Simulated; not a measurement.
CH7Ge2NSi, SMILES N#[C][GeH2][GeH2][SiH3]: vertical energies of changing the electron count, run with the Python package of the program (0.2.0).

Script `run_ip.py`:
```python
'''Vertical ionisation energy and electron affinity of CH7Ge2NSi.'''

import dft as az
from ase import Atoms


def total_energy(molecule, charge=0, unpaired=0):
    calc = (
        molecule.calculation()
        .basis(gaussian='def2-SVPD')
        .functional('B3LYP', dispersion='d4')
    )
    if charge:
        calc = calc.charge(charge)
    if unpaired:
        calc = calc.spin('collinear', total=unpaired)
    report = calc.run().report
    if report['published_state_doubts']:
        print('  doubts:', report['published_state_doubts'])
    return report['free_energy_ev']

atoms = Atoms(['N', 'C', 'Ge', 'Ge', 'Si', 'H', 'H', 'H', 'H', 'H', 'H', 'H'], positions=[
    (2.9874, 1.4826, 0.7861),
    (2.2849, 0.568, 0.88),
    (1.1339, -0.9278, 1.0326),
    (-0.4672, -0.8668, -0.7435),
    (-1.5947, 1.1504, -0.6657),
    (0.3935, -0.8712, 2.393),
    (1.9623, -2.2345, 0.9407),
    (-1.4735, -2.0338, -0.5774),
    (0.2655, -0.9957, -2.1032),
    (-2.288, 1.2706, 0.6253),
    (-2.5745, 1.2073, -1.7606),
    (-0.6297, 2.2508, -0.8075),
])
system = az.Crystal.molecule_from_ase(atoms)

# delta-SCF style differences, no relaxation
parent = total_energy(system, 0, 0)
cation = total_energy(system, 1, 1)
print(f'E(N)   = {parent:.5f} eV')
print(f'E(N-1) = {cation:.5f} eV  (1 unpaired)')
print(f'vertical ionisation energy {cation - parent:.3f} eV')
anion = total_energy(system, -1, 1)
print(f'E(N+1) = {anion:.5f} eV  (1 unpaired)')
print(f'vertical electron affinity {parent - anion:.3f} eV' + ('' if anion < parent else ' (unbound in this basis)'))
print(f'fundamental gap IP - EA = {cation + anion - 2 * parent:.3f} eV')
```

What does it cost to change the electron count at this fixed geometry?

At this unrelaxed geometry removing an electron costs 10.05 eV and an added one is unbound in this basis (by 0.49 eV).

The run itself:

```console
$ python run_ip.py
E(N)   = -123539.85340 eV
E(N-1) = -123529.80274 eV  (1 unpaired)
vertical ionisation energy 10.051 eV
E(N+1) = -123539.36728 eV  (1 unpaired)
vertical electron affinity -0.486 eV (unbound in this basis)
fundamental gap IP - EA = 10.537 eV
```

Total energies depend on the basis set; only differences at equal settings carry meaning. The geometry is a force-field or estimated start, not a minimum of this method, and the basis set is short of its limit. All parts are taken at fixed geometry, without zero-point energy. At an unrelaxed start these energies can be a whole eV from those at the minimum, and a small affinity can change sign. b3lyp holds the VWN-RPA fit, as in Gaussian; the form of ORCA and Turbomole is b3lyp5. A negative electron affinity means that the anion is unbound here; its size hangs on the basis and tends to about zero as the basis grows, and so does its part in any gap built on it. Timing: 3.2 min on 1 thread of Arm Neoverse V2, with other jobs on the host, peak memory 1.1 GiB.
